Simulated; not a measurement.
# Hf2TiN3: properties of a relaxed candidate, part 2 of 3

The task, for Hf2TiN3: see whether it has a gap, which orbitals make up the states near it and how charge is shared, tighten the relaxation, test it by its phonons and get its elastic tensor.

DFT PBE, scalar-relativistic, plane waves, PAW. Earlier steps stand in the parts before.

**4. Tight relaxation for the response runs, on the response runs' mesh and smearing**

File input.yaml:

```yaml
crystal:
  lattice:
    - [5.3624732972, 2.89e-08, 0.0]
    - [-2.6812366736, 4.644038088, 0.0]
    - [0.0, 0.0, 5.3527471]
  atoms:
    - { symbol: Hf, position: [0.0, 0.0, 0.5] }
    - { symbol: Hf, position: [0.33512, 0.33512, 0.0] }
    - { symbol: Hf, position: [0.0, 0.66488, 0.0] }
    - { symbol: Hf, position: [0.66488, 0.0, 0.0] }
    - { symbol: Ti, position: [0.6666666667, 0.3333333333, 0.5] }
    - { symbol: Ti, position: [0.3333333333, 0.6666666667, 0.5] }
    - { symbol: "N", position: [0.3377795, 0.0, 0.744195] }
    - { symbol: "N", position: [0.0, 0.3377795, 0.744195] }
    - { symbol: "N", position: [0.6622205, 0.6622205, 0.744195] }
    - { symbol: "N", position: [0.3377795, 0.0, 0.255805] }
    - { symbol: "N", position: [0.0, 0.3377795, 0.255805] }
    - { symbol: "N", position: [0.6622205, 0.6622205, 0.255805] }
basis:
  ecutwfc: 420
kpoints:
  mp_grid: { grid: [12, 12, 8] }
hamiltonian:
  xc: pbe
scf:
  occupations: { method: fermi_dirac, width: 0.15 }
output:
  forces: true
  stress: true
  eigenvalues: true
relax:
  adjacent_minimum: "off"
  f_tol: 0.001
  max_steps: 60
  cell: { stress_tol: 0.01 }
```

The run is started by

```
dft run input.yaml --threads 4 --pin off --max-ram 8192MiB --backend cpu --events-out ev --progress --plain --runs-dir out
```

What it wrote:

```text
Warning: RAYON_NUM_THREADS=4 ignored (pool sized by the plan → 4); use --threads N
band count auto-derived: 97 (N_el = 158.0; filled up to band 79; 95 by the electrons, moments and atoms)
Engine: dft, aarch64-unknown-linux-gnu
Pseudopotentials: kind: paw
Pseudopotential: Hf, paw, valence charge 26, recommended cutoff 420 eV (normal), Hf.paw
Pseudopotential: Ti, paw, valence charge 12, recommended cutoff 420 eV (normal), Ti.paw
Pseudopotential: N, paw, valence charge 5, recommended cutoff 420 eV (normal), N.paw
Functional definition: PBE
  parameter kappa = 0.804
  parameter beta = 0.06672455060314922
  exchange = pbe_x(kappa = kappa, mu = beta*pi^2/3)
  correlation = pbe_c(beta = beta)
Crystal: 12 atoms, lattice volume = 133.302 Å³
Basis set: ecut = 420 eV, 2591 PW (Γ), exchange–correlation on 72×72×72 points (8 copies of the dense FFT grid, shifted against one another)
Bands: 97, of which v1, the nominal top of the filled ones, is band 79 counted from 1 (78 counted from 0)
Symmetry: 12 space group operations
Space group: P-62m (ITA 189), of the structure as read, at distance tolerance 5.1e-5 Å
k-points: 95 of 1152 (time reversal used)
Non-local potential: Hf, projectors of the file, l = 0: 3, l = 1: 2, l = 2: 2, l = 3: 3
Non-local potential: Ti, projectors of the file, l = 0: 3, l = 1: 2, l = 2: 3, l = 3: 1
Non-local potential: N, projectors of the file, l = 0: 2, l = 1: 2, l = 2: 1
PAW form: soft (Blöchl's): semilocal exchange-correlation on the pseudo side does not see the compensation charge
PAW one-centre angular grid: Hf, 590 points (default); XC on 64 Gauss nodes
PAW one-centre angular grid: Ti, 590 points (default); XC on 64 Gauss nodes
PAW one-centre angular grid: N, 110 points (default); XC on 64 Gauss nodes
Initial density: superposition of atomic densities (neutral atoms: chi_scale 0, normalization atom), corrected by the library's trained network
Initial wavefunctions: pseudopotential atomic-orbital guess
Functional: x = pbe(κ = 0.804, μ = 0.2195149727645171), c = pbe(β = 0.06672455060314922)
SCF iter   1: F=—  HF=-70208.146382 eV  |F-HF|=—  |Δ(HF+E_count)|=         —  Δρ=7.50e-3  dr2=1.71e-1  ethr=1.77e-3  ⟨swp⟩=4.5  Hψ=28688  notcnv=0
preconditioner: auto → Kerker (q_TF=auto, 2.807 Å⁻¹)  [metal: Δε(μ)=0.018 eV  Ē_g=17.776 eV  σ=0.150 eV  W_gap=0.03  n_scr=58 (ndim 8)  ℏωp=38.9 eV  f_vac=0.000  D(μ)=3.37/eV (n_scr^D=20)]
SCF iter   2: F=—  HF=-70208.132838 eV  |F-HF|=—  |Δ(HF+E_count)|=   1.35e-2  Δρ=3.82e-3  dr2=5.02e-2  ethr=1.08e-4  ⟨swp⟩=1.0  Hψ=10640  notcnv=0
SCF iter   3: F=—  HF=-70208.127919 eV  |F-HF|=—  |Δ(HF+E_count)|=   4.92e-3  Δρ=7.68e-4  dr2=1.92e-3  ethr=3.18e-5  ⟨swp⟩=2.5  Hψ=13078  notcnv=0
SCF iter   4: F=—  HF=-70208.127400 eV  |F-HF|=—  |Δ(HF+E_count)|=   5.19e-4  Δρ=4.58e-4  dr2=2.27e-4  ethr=1.21e-6  ⟨swp⟩=2.0  Hψ=16458  notcnv=0
SCF iter   5: F=—  HF=-70208.127281 eV  |F-HF|=—  |Δ(HF+E_count)|=   1.18e-4  Δρ=1.90e-4  dr2=4.40e-5  ethr=1.44e-7  ⟨swp⟩=2.1  Hψ=15093  notcnv=0
SCF iter   6: F=—  HF=-70208.127278 eV  |F-HF|=—  |Δ(HF+E_count)|=   3.54e-6  Δρ=3.83e-5  dr2=2.74e-6  ethr=2.79e-8  ⟨swp⟩=2.1  Hψ=11145  notcnv=0
SCF iter   7: F=—  HF=-70208.127278 eV  |F-HF|=—  |Δ(HF+E_count)|=  9.60e-10  Δρ=9.80e-6  dr2=1.55e-7  ethr=1.74e-9  ⟨swp⟩=2.0  Hψ=16453  notcnv=0
SCF iter   8: F=-70208.127277 eV  HF=-70208.127278 eV  |F-HF|=8.17e-8  |Δ(HF+E_count)|=   7.63e-8  Δρ=3.46e-6  dr2=1.86e-8  ethr=6.33e-11  ⟨swp⟩=6.8  Hψ=39099  notcnv=0
the search or the solves at the SCF's close seem to have found levels that the self-consistency loop had missed (the run counts 1). By its estimate they hold under 1e-12 electrons; where the run keeps them, the occupations were computed again with them
SCF 1 converged in 8 iterations: F = -70208.127277 eV  dr2 = 1.86e-8
relax step   1: F+E_penalty+E_count = -70208.12727747 eV  Δ(F+E_penalty+E_count) = +0.000e0 eV  max|allowed force component| = 2.605e-2 eV/Å  Δτ_max = 0.0000 Å  P = +0.192 GPa  Ω = 133.302 Å³  (8 SCF iters, dr2 threshold 1.00e-7 eV, accepted)
[... from here on, the SCF cycles and remarks between the steps are left out ...]
relax step   2: F+E_penalty+E_count = -70208.12358467 eV  Δ(F+E_penalty+E_count) = +3.693e-3 eV  max|allowed force component| = 1.768e-2 eV/Å  Δτ_max = 0.0026 Å  P = +0.114 GPa  Ω = 133.347 Å³  energy of the carried Pulay correction = -1.362e-4 eV  (6 SCF iters, dr2 threshold 1.20e-6 eV, rejected (line search))
relax step   3: F+E_penalty+E_count = -70208.12763772 eV  Δ(F+E_penalty+E_count) = -3.602e-4 eV  max|allowed force component| = 6.696e-3 eV/Å  Δτ_max = 0.0013 Å  P = -0.078 GPa  Ω = 133.444 Å³  energy of the carried Pulay correction = -4.295e-4 eV  (11 SCF iters, accepted)
relax step   4: F+E_penalty+E_count = -70208.12778084 eV  Δ(F+E_penalty+E_count) = -1.431e-4 eV  max|allowed force component| = 3.866e-3 eV/Å  Δτ_max = 0.0002 Å  P = +0.005 GPa  Ω = 133.404 Å³  energy of the carried Pulay correction = -3.074e-4 eV  (6 SCF iters, dr2 threshold 2.34e-8 eV, accepted)
relax step   5: F+E_penalty+E_count = -70208.12776659 eV  Δ(F+E_penalty+E_count) = +1.425e-5 eV  max|allowed force component| = 8.338e-4 eV/Å  Δτ_max = 0.0004 Å  P = -0.001 GPa  Ω = 133.411 Å³  energy of the carried Pulay correction = -3.280e-4 eV  (6 SCF iters, dr2 threshold 9.34e-10 eV, accepted)
relax step   6: F+E_penalty+E_count = -70208.12806878 eV  Δ(F+E_penalty+E_count) = -3.022e-4 eV  max|allowed force component| = 8.075e-4 eV/Å  Δτ_max = 0.0000 Å  P = +0.002 GPa  Ω = 133.411 Å³  stress off target by 1.62e-2 GPa  SCF on the basis re-selected at this cell (its energy is not comparable with the rows above)  (10 SCF iters)
relax step   7: F+E_penalty+E_count = -70208.12806715 eV  Δ(F+E_penalty+E_count) = +1.638e-6 eV  max|allowed force component| = 2.669e-5 eV/Å  Δτ_max = 0.0000 Å  P = +0.000 GPa  Ω = 133.411 Å³  energy of the carried Pulay correction = -2.071e-6 eV  (6 SCF iters, dr2 threshold 6.56e-10 eV, accepted)
relax step   8: F+E_penalty+E_count = -70208.12807721 eV  Δ(F+E_penalty+E_count) = -1.007e-5 eV  max|allowed force component| = 1.848e-5 eV/Å  Δτ_max = 0.0000 Å  P = -0.000 GPa  Ω = 133.411 Å³  stress off target by 1.47e-4 GPa  SCF on the basis re-selected at this cell (its energy is not comparable with the rows above)  (10 SCF iters)
basis re-selected at this cell: Δ(F+E_penalty+E_count) = -1.007e-5 eV, ΔP = -0.000 GPa vs the last step (what re-selecting the basis moved, of the pressure what is left beyond the Pulay correction that the steps carried, after the strain that the cell walked since its last selection, with what the two solves' SCF thresholds leave and, on support functions, any second-order correction that the steps lacked; it is no measure of the basis error at this ecutwfc). This SCF's stress stands 1.47e-4 GPa from its target on what of the cell is left free (relax.cell.stress_tol is 1.00e-2 GPa) and its largest allowed force component is 1.85e-5 eV/Å (relax.f_tol is 1.00e-3 eV/Å): within both
SCF converged after 10 iterations
Free energy (F): -70208.128077 eV
Harris-Foulkes:  -70208.128077 eV  (|F-HF|=2.91e-11)
Internal energy: -70207.862810 eV  (E = F + TS)
E sigma→0 (E₀):  -70207.995443 eV
Entropy (-TS):   -0.265268 eV (-22.106 meV/atom)
Fermi energy:    20.882155 eV
--- Per-component energies (eV) ---
  E_band       = 381.272190
  E_kinetic    = 3034.667460
  E_local      = -22247.465184  (includes V_loc(G=0)·N_el)
  E_nonlocal   = -4689.484751
  E_hartree    = 10412.839064
  E_xc         = -1764.878317
  E_vxc        = -1780.329442  (∫ρ·V_xc dr)
  E_paw        = -30567.735150  (= ΣΔE_a)
  E_vpaw       = 5238.205159  (= ΣTr[D̂ρ^β])
  E_aug_tail   = 0.000821  (compensation charges beyond the density's cutoff)
  E_ewald      = -24385.806753
  E_smearing   = -0.265268  (= −TS)
  E_closure    = 0.000000  (closes the sum)
  Σ components = -70208.128077   (vs F -70208.128077, Δ=0.00e0)
--- Forces (eV/Å), atoms counted from 1 ---
  atom   1  Hf    -0.00000000     0.00000000     0.00000000
  atom   2  Hf     0.00000924     0.00001600     0.00000000
  atom   3  Hf     0.00000924    -0.00001600     0.00000000
  atom   4  Hf    -0.00001848    -0.00000000     0.00000000
  atom   5  Ti    -0.00000000     0.00000000     0.00000000
  atom   6  Ti    -0.00000000     0.00000000     0.00000000
  atom   7  N      0.00001610     0.00000000     0.00000688
  atom   8  N     -0.00000805     0.00001394     0.00000688
  atom   9  N     -0.00000805    -0.00001394     0.00000688
  atom  10  N      0.00001610     0.00000000    -0.00000688
  atom  11  N     -0.00000805     0.00001394    -0.00000688
  atom  12  N     -0.00000805    -0.00001394    -0.00000688
  max |Σ_I F_I| component: 7.42e-17 eV/Å
--- Stress (GPa, compression-positive) ---
       -0.000147       0.000000       0.000000
       -0.000000      -0.000147       0.000000
        0.000000       0.000000       0.000116
  P = ⅓ Tr σ = -0.0001 GPa (-0.001 kbar)
--- Band table (eV; the first three rows and the last of 95) ---
  k-point 0: bands = ["-41.3409", "-41.2710", "-41.2710", "-41.1981", "-36.7489", "-36.7177", "-13.1308", "-13.0700", "-13.0700", "-13.0587", "-12.9216", "-12.9216", "-10.4443", "-10.4100", "-10.4100", "-10.2969", "-10.2711", "-10.0529", "-10.0529", "-9.9844", "-9.9844", "-9.8807", "-9.7034", "-9.7034", "4.0190", "5.9436", "5.9436", "6.1288", "6.1288", "6.7065", "8.7282", "8.7528", "8.7528", "8.7548", "8.7548", "8.7640", "8.7663", "8.7796", "8.7954", "8.7967", "8.8010", "8.8010", "8.8019", "8.8019", "8.8036", "8.8036", "8.8203", "8.8203", "8.8400", "8.8400", "8.8526", "8.8827", "8.8827", "8.8914", "8.8918", "8.9245", "8.9417", "8.9417", "12.6879", "14.8376", "14.8376", "14.9196", "15.1214", "15.1214", "15.1749", "15.2643", "15.3674", "15.5263", "15.5263", "16.5142", "16.5142", "17.6934", "17.6934", "17.9653", "17.9653", "19.5041", "20.2676", "20.9406", "20.9406", "21.0773", "21.1582", "21.4045", "21.4045", "22.1300", "22.1300", "22.5213", "22.8619", "23.0352", "24.0397", "24.0397", "24.0462", "24.0462", "24.7271", "25.0514", "25.0514", "25.6455", "25.6455"]
[... 3 lines left out ...]
--- Relaxed structure (6 steps of the walk, 5 accepted, 2 SCFs on fresh bases) ---
  F+E_penalty+E_count = -70208.12807721 eV   max|allowed force component| = 1.848e-5 eV/Å   (the final SCF, on the basis selected at the relaxed cell)
  cell:  # Å, volume = 133.4113 Å³
    - [5.359765274166037, 2.886917048565174e-8, 0.0]
    - [-2.679882662084453, 4.641692871314869, 0.0]
    - [0.0, 0.0, 5.362538564462886]
  atoms:
    - { symbol: Hf, position: [9.399901459773238e-21, 6.900477334346537e-21, 0.49999999999999983] }
    - { symbol: Hf, position: [0.3354652959713223, 0.3354652959713223, -4.2198043057395083e-22] }
    - { symbol: Hf, position: [0.0, 0.6645347040286775, -4.2198043057395083e-22] }
    - { symbol: Hf, position: [0.6645347040286775, 2.937318355175801e-20, -4.2198043057395083e-22] }
    - { symbol: Ti, position: [0.6666666666666667, 0.33333333333333326, 0.49999999999999983] }
    - { symbol: Ti, position: [0.33333333333333326, 0.6666666666666666, 0.49999999999999983] }
    - { symbol: N, position: [0.33752377034546627, 2.9436876458924596e-20, 0.7442179890726024] }
    - { symbol: N, position: [0.0, 0.33752377034546627, 0.7442179890726024] }
    - { symbol: N, position: [0.6624762296545335, 0.6624762296545333, 0.7442179890726024] }
    - { symbol: N, position: [0.33752377034546627, 2.9436876458924596e-20, 0.2557820109273975] }
    - { symbol: N, position: [0.0, 0.33752377034546627, 0.2557820109273975] }
    - { symbol: N, position: [0.6624762296545335, 0.6624762296545333, 0.2557820109273975] }
```

It took 5 min on 4 threads of Arm Neoverse V2, shared host; peak memory 1.2 GiB.

Step by step:

```
step  energy from step 1 (eV/cell)  largest force component (eV/Å)  pressure (GPa)  volume (Å³)
   1                        0.0000                          0.0260            0.19       133.30
   2                        0.0037                          0.0177            0.11       133.35
   3                       -0.0004                          0.0067           -0.08       133.44
   4                       -0.0005                          0.0039            0.00       133.40
   5                       -0.0005                          0.0008            0.00       133.41
   6                       -0.0008                          0.0008            0.00       133.41
   7                       -0.0008                          0.0000            0.00       133.41
   8                       -0.0008                          0.0000            0.00       133.41
```

Step 1 is the start. Steps 6, 8 each repeat the geometry before them on a plane-wave basis chosen anew, so the energy can jump there without any move. Step 2 was tried and not accepted.

|  | before | after | change |
| --- | --- | --- | --- |
| a (Å) | 5.362 | 5.360 | -0.1 % |
| b (Å) | 5.362 | 5.360 | -0.1 % |
| c (Å) | 5.353 | 5.363 | +0.2 % |
| volume (Å³/atom) | 11.11 | 11.12 | +0.1 % |
| shortest distance (Å) | 2.205 | 2.206 | +0.1 % |
| space group (0.01 Å) | P-62m | P-62m | same |

Forces and stress were held to the start's 12 operations: a distortion of lower symmetry was not tested.

**5. Phonons at the zone centre**

File input.yaml:

```yaml
crystal:
  lattice:
    - [5.3597652742, 2.89e-08, 0.0]
    - [-2.6798826621, 4.6416928713, 0.0]
    - [0.0, 0.0, 5.3625385645]
  atoms:
    - { symbol: Hf, position: [0.0, 0.0, 0.5] }
    - { symbol: Hf, position: [0.335465296, 0.335465296, 0.0] }
    - { symbol: Hf, position: [0.0, 0.664534704, 0.0] }
    - { symbol: Hf, position: [0.664534704, 0.0, 0.0] }
    - { symbol: Ti, position: [0.6666666667, 0.3333333333, 0.5] }
    - { symbol: Ti, position: [0.3333333333, 0.6666666667, 0.5] }
    - { symbol: "N", position: [0.3375237703, 0.0, 0.7442179891] }
    - { symbol: "N", position: [0.0, 0.3375237703, 0.7442179891] }
    - { symbol: "N", position: [0.6624762297, 0.6624762297, 0.7442179891] }
    - { symbol: "N", position: [0.3375237703, 0.0, 0.2557820109] }
    - { symbol: "N", position: [0.0, 0.3375237703, 0.2557820109] }
    - { symbol: "N", position: [0.6624762297, 0.6624762297, 0.2557820109] }
basis:
  ecutwfc: 420
kpoints:
  mp_grid: { grid: [12, 12, 8] }
hamiltonian:
  xc: pbe
scf:
  occupations: { method: fermi_dirac, width: 0.15 }
output:
  eigenvalues: true
phonons:
  method: dfpt
```

The run is started by

```
dft run input.yaml --threads 4 --pin off --max-ram 8192MiB --backend cpu --events-out ev --progress --plain --runs-dir out
```

What it wrote:

```text
Warning: RAYON_NUM_THREADS=4 ignored (pool sized by the plan → 4); use --threads N
band count auto-derived: 97 (N_el = 158.0; filled up to band 79; 95 by the electrons, moments and atoms)
Engine: dft, aarch64-unknown-linux-gnu
Pseudopotentials: kind: paw
Pseudopotential: Hf, paw, valence charge 26, recommended cutoff 420 eV (normal), Hf.paw
Pseudopotential: Ti, paw, valence charge 12, recommended cutoff 420 eV (normal), Ti.paw
Pseudopotential: N, paw, valence charge 5, recommended cutoff 420 eV (normal), N.paw
Functional definition: PBE
  parameter kappa = 0.804
  parameter beta = 0.06672455060314922
  exchange = pbe_x(kappa = kappa, mu = beta*pi^2/3)
  correlation = pbe_c(beta = beta)
Crystal: 12 atoms, lattice volume = 133.411 Å³
Basis set: ecut = 420 eV, 2591 PW (Γ), exchange–correlation on 72×72×72 points (8 copies of the dense FFT grid, shifted against one another)
Bands: 97, of which v1, the nominal top of the filled ones, is band 79 counted from 1 (78 counted from 0)
Symmetry: 12 space group operations
k-points: 580 of 1152 (irreducible under 1 space group operation, time reversal used)
Non-local potential: Hf, projectors of the file, l = 0: 3, l = 1: 2, l = 2: 2, l = 3: 3
Non-local potential: Ti, projectors of the file, l = 0: 3, l = 1: 2, l = 2: 3, l = 3: 1
Non-local potential: N, projectors of the file, l = 0: 2, l = 1: 2, l = 2: 1
PAW form: soft (Blöchl's): semilocal exchange-correlation on the pseudo side does not see the compensation charge
PAW one-centre angular grid: Hf, 590 points (default); XC on 64 Gauss nodes
PAW one-centre angular grid: Ti, 590 points (default); XC on 64 Gauss nodes
PAW one-centre angular grid: N, 110 points (default); XC on 64 Gauss nodes
Initial density: superposition of atomic densities (neutral atoms: chi_scale 0, normalization atom), corrected by the library's trained network
Initial wavefunctions: pseudopotential atomic-orbital guess
Functional: x = pbe(κ = 0.804, μ = 0.2195149727645171), c = pbe(β = 0.06672455060314922)
SCF iter   1: F=—  HF=-70208.147604 eV  |F-HF|=—  |Δ(HF+E_count)|=         —  Δρ=7.53e-3  dr2=1.75e-1  ethr=1.77e-3  ⟨swp⟩=4.4  Hψ=175360  notcnv=0
preconditioner: auto → Kerker (q_TF=auto, 2.806 Å⁻¹)  [metal: Δε(μ)=0.018 eV  Ē_g=17.774 eV  σ=0.150 eV  W_gap=0.03  n_scr=58 (ndim 8)  ℏωp=38.8 eV  f_vac=0.000  D(μ)=3.41/eV (n_scr^D=20)]
SCF iter   2: F=—  HF=-70208.133763 eV  |F-HF|=—  |Δ(HF+E_count)|=   1.38e-2  Δρ=3.83e-3  dr2=5.12e-2  ethr=1.10e-4  ⟨swp⟩=1.0  Hψ=64960  notcnv=0
SCF iter   3: F=—  HF=-70208.128734 eV  |F-HF|=—  |Δ(HF+E_count)|=   5.03e-3  Δρ=7.76e-4  dr2=1.95e-3  ethr=3.24e-5  ⟨swp⟩=2.5  Hψ=82138  notcnv=0
SCF iter   4: F=—  HF=-70208.128192 eV  |F-HF|=—  |Δ(HF+E_count)|=   5.43e-4  Δρ=4.62e-4  dr2=2.32e-4  ethr=1.23e-6  ⟨swp⟩=2.0  Hψ=100481  notcnv=0
SCF iter   5: F=—  HF=-70208.128077 eV  |F-HF|=—  |Δ(HF+E_count)|=   1.14e-4  Δρ=1.92e-4  dr2=4.45e-5  ethr=1.47e-7  ⟨swp⟩=2.0  Hψ=90933  notcnv=0
SCF iter   6: F=—  HF=-70208.128073 eV  |F-HF|=—  |Δ(HF+E_count)|=   4.17e-6  Δρ=3.85e-5  dr2=2.72e-6  ethr=2.82e-8  ⟨swp⟩=2.1  Hψ=69725  notcnv=0
SCF iter   7: F=—  HF=-70208.128077 eV  |F-HF|=—  |Δ(HF+E_count)|=   4.16e-6  Δρ=1.00e-5  dr2=1.62e-7  ethr=1.72e-9  ⟨swp⟩=2.0  Hψ=100476  notcnv=0
SCF iter   8: F=—  HF=-70208.128077 eV  |F-HF|=—  |Δ(HF+E_count)|=   9.68e-8  Δρ=2.13e-6  dr2=7.77e-9  ethr=1.03e-10  ⟨swp⟩=2.3  Hψ=100802  notcnv=0
SCF iter   9: F=—  HF=-70208.128077 eV  |F-HF|=—  |Δ(HF+E_count)|=   2.40e-9  Δρ=1.41e-6  dr2=1.81e-9  ethr=4.92e-12  ⟨swp⟩=2.3  Hψ=103565  notcnv=0
SCF iter  10: F=—  HF=-70208.128077 eV  |F-HF|=—  |Δ(HF+E_count)|=   3.13e-9  Δρ=5.90e-7  dr2=4.69e-10  ethr=1.14e-12  ⟨swp⟩=3.1  Hψ=112980  notcnv=0
SCF iter  11: F=—  HF=-70208.128077 eV  |F-HF|=—  |Δ(HF+E_count)|=  1.02e-10  Δρ=1.66e-7  dr2=4.36e-11  ethr=1.00e-12  ⟨swp⟩=2.0  Hψ=88097  notcnv=0
SCF iter  12: F=-70208.128077 eV  HF=-70208.128077 eV  |F-HF|=0.00e0  |Δ(HF+E_count)|=    0.00e0  Δρ=3.74e-8  dr2=2.54e-12  ethr=1.00e-12  ⟨swp⟩=6.7  Hψ=279860  notcnv=0
SCF 1 converged in 12 iterations: F = -70208.128077 eV  dr2 = 2.54e-12
DFPT response loops at Γ: preconditioner auto → Kerker (q_TF=auto, 2.806 Å⁻¹) (partly filled bands, converged f_vac=0.000); β = 1.00, the filter's whole step (`scf.mixing.beta` (0.50) is not read by the response loops under this deck's `scf.mixing.preconditioner`; to damp them name `kerker` or `kerker_dos`, under which they read `scf.mixing.beta`, and type it under 1.00, their step now; both keys bind the ground state too); Broyden in place of MSR1
the run's response loops start from zero, take more passes and end by a threshold: the memory limit or budget leaves too little room for the subspace of the ground state's own states beside the solves, or none could be made (phonons.method)
```

Wall time 28 min (4 threads of Arm Neoverse V2, shared host).

The run hit its time limit, so its numbers aren't used.

[end of part 2 of 3]
